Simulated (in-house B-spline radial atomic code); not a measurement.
# Ds²⁺: binding energies from hole states

How tightly is each shell of Ds²⁺ bound, and how much do the other electrons relax when one leaves?

Program: in-house B-spline radial atomic code version 1. Level of theory: Dirac-Coulomb PBE, spherical fractional occupations, Fermi nucleus, basis-set limit. These are calculated values, not measurements, unless marked.

### 1 What is computed

| Property | Result |
| --- | --- |
| element | darmstadtium (Z = 110) |
| charge | +2 |
| electrons | 108 |
| configuration | [Rn] 5f14 6d6 7s2 |
| Hamiltonian | Dirac-Coulomb |
| nucleus | Fermi, rms radius 6.052 fm |

The outer shells:

[Rn] 5f14 6d6 7s2
```
[Rn] core
5f [↑↓][↑↓][↑↓][↑↓][↑↓][↑↓][↑↓]
6d [↑↓][↑ ][↑ ][↑ ][↑ ]
7s [↑↓]
```

The boxes only draw the filling; these runs are spin-restricted and spherical.

The configuration is taken from the isoelectronic series, and need not be the lowest at this charge.

Input settings:

```ini
Z = 110
electrons = 108.0
configuration = [Rn] 5f14 6d6 7s2
hamiltonian = dirac
method = pbe,pbe
spin_polarised = False
nucleus = fermi
rms_radius = 6.0522139476378785
mass_number = 282
atomic_mass = 282.166174
speed_of_light = 137.035999084
```

From the earlier run of the reference: total energy -45060.761358 hartree. Levels, eight at most:

| orbital | occupation | energy (eV) | <r> (bohr) |
| --- | --- | --- | --- |
| 6s1/2 | 2 | -141.28 | 0.9760 |
| 6p1/2 | 2 | -105.90 | 1.047 |
| 5f5/2 | 6 | -82.257 | 0.7434 |
| 5f7/2 | 8 | -76.888 | 0.7616 |
| 6p3/2 | 4 | -68.788 | 1.281 |
| 6d3/2 | 2.4 | -29.018 | 1.670 |
| 7s1/2 | 2 | -26.601 | 2.328 |
| 6d5/2 | 3.6 | -26.044 | 1.777 |

### 2 The 5f5/2 hole

In configurations, a minus sign after the shell means j = l − 1/2 and a plus sign j = l + 1/2; the count of electrons follows.

Settings: those of step 1 with these lines changed.

```diff
@@ -1,4 +1,4 @@
 Z = 110
-electrons = 108.0
-configuration = [Rn] 5f14 6d6 7s2
+electrons = 107.0
+configuration = 1s2 2s2 2p6 3s2 3p6 3d10 4s2 4p6 4d10 4f14 5s2 5p6 5d10 5f-5 5f+8 6s2 6p6 6d6 7s2
 hamiltonian = dirac
```

From the run's result record (rounded, not every field):

```text
{
  "status": "converged",
  "iterations": 10,
  "energy [hartree]": {"total": -45057.3717958, "kinetic": 63025.7448796, "nuclear": -123417.062608, "coulomb": 16009.5793452, "xc": -675.633412111},
  "breit [hartree]": {"gaunt": 82.69499, "retardation": -8.418771, "frequency_dependence": -2.331318},
  "qed [hartree]": {"self_energy": 78.81934, "uehling": -27.16779, "wichmann_kroll": 1.697681},
  "recoil [hartree]": 0.04319422,
  "total_with_corrections [hartree]": -44932.0344579,
  "orbitals [hartree, bohr; first row names the columns]": [
    ["name", "occ", "eps", "<r>"],
    ["1s1/2", 2.0, -6697.1123, 0.010171],
    ["2s1/2", 2.0, -1349.667, 0.041719],
    ["2p1/2", 2.0, -1314.4727, 0.032528],
    ["2p3/2", 4.0, -954.91356, 0.04556],
    ["3s1/2", 2.0, -360.72897, 0.11028],
    ["3p1/2", 2.0, -343.45119, 0.10208],
    ["3p3/2", 4.0, -256.90808, 0.12529],
    ["3d3/2", 4.0, -229.64907, 0.10688],
    ["3d5/2", 6.0, -214.51474, 0.11326],
    ["4s1/2", 2.0, -102.91813, 0.2368],
    ["4p1/2", 2.0, -94.490415, 0.23235],
    ["4p3/2", 4.0, -70.023449, 0.27498],
    ["4d3/2", 4.0, -56.847221, 0.2666],
    ["4d5/2", 6.0, -52.816553, 0.27806],
    ["4f5/2", 6.0, -35.50701, 0.25761],
    ["4f7/2", 8.0, -34.33034, 0.26297],
    ["5s1/2", 2.0, -27.229259, 0.47036],
    ["5p1/2", 2.0, -23.500428, 0.47867],
    ["5p3/2", 4.0, -16.595729, 0.56294],
    ["5d3/2", 4.0, -11.141582, 0.59763],
    ["5d5/2", 6.0, -10.148379, 0.62323],
    ["5f5/2", 5.0, -3.7651321, 0.73291],
    ["5f7/2", 8.0, -3.5620643, 0.74999],
    ["6s1/2", 2.0, -5.8517059, 0.96648],
    ["6p1/2", 2.0, -4.5305743, 1.0333],
    ["6p3/2", 4.0, -3.1040097, 1.2539],
    ["6d3/2", 2.4, -1.5686928, 1.5798],
    ["6d5/2", 3.6, -1.4420085, 1.6685],
    ["7s1/2", 2.0, -1.380467, 2.1972]
  ],
  "sum_r [bohr^k]": {"-1": 1122.717, "1": 53.9582, "2": 58.2744},
  "energy_minus_base [hartree]": 3.38956182,
  "energy_minus_base_with_corrections [hartree]": 3.39879585
}
```

Run time: 1.6 s. Hardware: 1 thread, shared host.

energy_minus_base is the energy less that of the reference run.

### 3 The 5f7/2 hole

Input settings:

```ini
Z = 110
electrons = 107.0
configuration = 1s2 2s2 2p6 3s2 3p6 3d10 4s2 4p6 4d10 4f14 5s2 5p6 5d10 5f-6 5f+7 6s2 6p6 6d6 7s2
hamiltonian = dirac
method = pbe,pbe
spin_polarised = False
nucleus = fermi
rms_radius = 6.0522139476378785
mass_number = 282
atomic_mass = 282.166174
speed_of_light = 137.035999084
```

Result record:

```text
{
  "status": "converged",
  "iterations": 10,
  "energy [hartree]": {"total": -45057.5747335, "kinetic": 63026.2874432, "nuclear": -123418.969, "coulomb": 16010.763245, "xc": -675.656421796},
  "breit [hartree]": {"gaunt": 82.69934, "retardation": -8.418734, "frequency_dependence": -2.33118},
  "qed [hartree]": {"self_energy": 78.81851, "uehling": -27.16774, "wichmann_kroll": 1.697678},
  "recoil [hartree]": 0.04319353,
  "total_with_corrections [hartree]": -44932.2336603,
  "orbitals [hartree, bohr; first row names the columns]": [
    ["name", "occ", "eps", "<r>"],
    ["1s1/2", 2.0, -6697.0945, 0.010171],
    ["2s1/2", 2.0, -1349.6484, 0.041719],
    ["2p1/2", 2.0, -1314.4543, 0.032528],
    ["2p3/2", 4.0, -954.89495, 0.04556],
    ["3s1/2", 2.0, -360.71184, 0.11029],
    ["3p1/2", 2.0, -343.43376, 0.10208],
    ["3p3/2", 4.0, -256.89158, 0.12529],
    ["3d3/2", 4.0, -229.63169, 0.10688],
    ["3d5/2", 6.0, -214.49757, 0.11326],
    ["4s1/2", 2.0, -102.90419, 0.2368],
    ["4p1/2", 2.0, -94.476423, 0.23235],
    ["4p3/2", 4.0, -70.00975, 0.27498],
    ["4d3/2", 4.0, -56.833472, 0.2666],
    ["4d5/2", 6.0, -52.802887, 0.27807],
    ["4f5/2", 6.0, -35.493314, 0.25762],
    ["4f7/2", 8.0, -34.31672, 0.26298],
    ["5s1/2", 2.0, -27.218458, 0.47039],
    ["5p1/2", 2.0, -23.489811, 0.47871],
    ["5p3/2", 4.0, -16.587002, 0.56301],
    ["5d3/2", 4.0, -11.133547, 0.59775],
    ["5d5/2", 6.0, -10.140869, 0.62336],
    ["5f5/2", 6.0, -3.75929, 0.73329],
    ["5f7/2", 7.0, -3.5564826, 0.75039],
    ["6s1/2", 2.0, -5.8491156, 0.9667],
    ["6p1/2", 2.0, -4.5284393, 1.0335],
    ["6p3/2", 4.0, -3.1029074, 1.2542],
    ["6d3/2", 2.4, -1.5682272, 1.5802],
    ["6d5/2", 3.6, -1.4416374, 1.669],
    ["7s1/2", 2.0, -1.3803026, 2.1975]
  ],
  "sum_r [bohr^k]": {"-1": 1122.735, "1": 53.95369, "2": 58.27517},
  "energy_minus_base [hartree]": 3.18662418,
  "energy_minus_base_with_corrections [hartree]": 3.19959341
}
```

Wall time 1.7 s (1 thread, shared host).

### 4 The 6s hole

Input settings:

```ini
Z = 110
electrons = 107.0
configuration = 1s2 2s2 2p6 3s2 3p6 3d10 4s2 4p6 4d10 4f14 5s2 5p6 5d10 5f14 6s1 6p6 6d6 7s2
hamiltonian = dirac
method = pbe,pbe
spin_polarised = False
nucleus = fermi
rms_radius = 6.0522139476378785
mass_number = 282
atomic_mass = 282.166174
speed_of_light = 137.035999084
```

Result record:

```text
{
  "status": "converged",
  "iterations": 10,
  "energy [hartree]": {"total": -45055.2629279, "kinetic": 63015.8173578, "nuclear": -123417.66556, "coulomb": 16022.4630803, "xc": -675.877806412},
  "breit [hartree]": {"gaunt": 82.67431, "retardation": -8.415844, "frequency_dependence": -2.331439},
  "qed [hartree]": {"self_energy": 78.79208, "uehling": -27.15794, "wichmann_kroll": 1.697122},
  "recoil [hartree]": 0.04319134,
  "total_with_corrections [hartree]": -44929.9614419,
  "orbitals [hartree, bohr; first row names the columns]": [
    ["name", "occ", "eps", "<r>"],
    ["1s1/2", 2.0, -6697.0341, 0.010171],
    ["2s1/2", 2.0, -1349.5358, 0.041718],
    ["2p1/2", 2.0, -1314.3522, 0.032528],
    ["2p3/2", 4.0, -954.77698, 0.04556],
    ["3s1/2", 2.0, -360.55859, 0.11028],
    ["3p1/2", 2.0, -343.28334, 0.10208],
    ["3p3/2", 4.0, -256.73685, 0.12529],
    ["3d3/2", 4.0, -229.47859, 0.10688],
    ["3d5/2", 6.0, -214.34274, 0.11326],
    ["4s1/2", 2.0, -102.75852, 0.23681],
    ["4p1/2", 2.0, -94.330647, 0.23236],
    ["4p3/2", 4.0, -69.8672, 0.27499],
    ["4d3/2", 4.0, -56.68997, 0.26662],
    ["4d5/2", 6.0, -52.659998, 0.27809],
    ["4f5/2", 6.0, -35.345027, 0.25766],
    ["4f7/2", 8.0, -34.168942, 0.26303],
    ["5s1/2", 2.0, -27.090469, 0.47066],
    ["5p1/2", 2.0, -23.363634, 0.47904],
    ["5p3/2", 4.0, -16.476995, 0.56374],
    ["5d3/2", 4.0, -11.030763, 0.59897],
    ["5d5/2", 6.0, -10.043427, 0.6248],
    ["5f5/2", 6.0, -3.6808821, 0.7379],
    ["5f7/2", 8.0, -3.4810358, 0.75535],
    ["6s1/2", 1.0, -5.8117667, 0.96978],
    ["6p1/2", 2.0, -4.4978183, 1.0374],
    ["6p3/2", 4.0, -3.0879952, 1.2588],
    ["6d3/2", 2.4, -1.5628515, 1.5866],
    ["6d5/2", 3.6, -1.4376438, 1.6751],
    ["7s1/2", 2.0, -1.3784603, 2.201]
  ],
  "sum_r [bohr^k]": {"-1": 1122.723, "1": 53.89639, "2": 58.28156},
  "energy_minus_base [hartree]": 5.49842975,
  "energy_minus_base_with_corrections [hartree]": 5.47181181
}
```

It took 1.7 s on 1 thread, shared host.

Radial density 4πr²n(r) and radial functions P(r) = rR(r):

| r (bohr) | 4πr²n | 6s1/2 | 6d5/2 |
| --- | --- | --- | --- |
| 0.00140 | 91.06 | 0.1609 | 0.0000 |
| 0.00220 | 132.3 | 0.1841 | 0.0001 |
| 0.00346 | 173.3 | 0.1905 | 0.0005 |
| 0.00545 | 195.9 | 0.1596 | 0.0016 |
| 0.00858 | 184.8 | 0.0677 | 0.0053 |
| 0.0135 | 164.7 | -0.0902 | 0.0164 |
| 0.0212 | 191.3 | -0.2464 | 0.0459 |
| 0.0334 | 221.4 | -0.2220 | 0.1096 |
| 0.0526 | 184.8 | 0.1162 | 0.1980 |
| 0.0827 | 220.3 | 0.3749 | 0.2040 |
| 0.130 | 174.6 | -0.1211 | -0.0349 |
| 0.205 | 173.2 | -0.4677 | -0.3016 |
| 0.322 | 100.4 | 0.5095 | 0.0249 |
| 0.507 | 71.38 | 0.2676 | 0.4482 |
| 0.798 | 39.79 | -1.1555 | -0.1305 |
| 1.26 | 15.59 | -0.8454 | -0.8498 |
| 1.98 | 5.202 | -0.1482 | -0.7073 |
| 3.11 | 0.6929 | -0.0053 | -0.2310 |
| 4.90 | 0.01084 | 0.0000 | -0.0237 |
| 7.70 | 4.981e-06 | 0.0000 | -0.0004 |

On the record's full grid the radial density has clear maxima near r = 0.0054, 0.033, 0.083, 0.20 bohr.

X-ray form factor of the spherical density:

| sinθ/λ (1/Å) | f (electrons) |
| --- | --- |
| 0 | 107.000 |
| 0.1 | 103.016 |
| 0.2 | 93.888 |
| 0.3 | 84.013 |
| 0.4 | 75.255 |
| 0.6 | 61.327 |
| 0.8 | 51.130 |
| 1 | 43.714 |
| 1.4 | 33.927 |
| 1.8 | 27.132 |
| 2.5 | 18.633 |
| 4 | 11.732 |
| 6 | 7.172 |

(Part 1 of 2 ends here.)
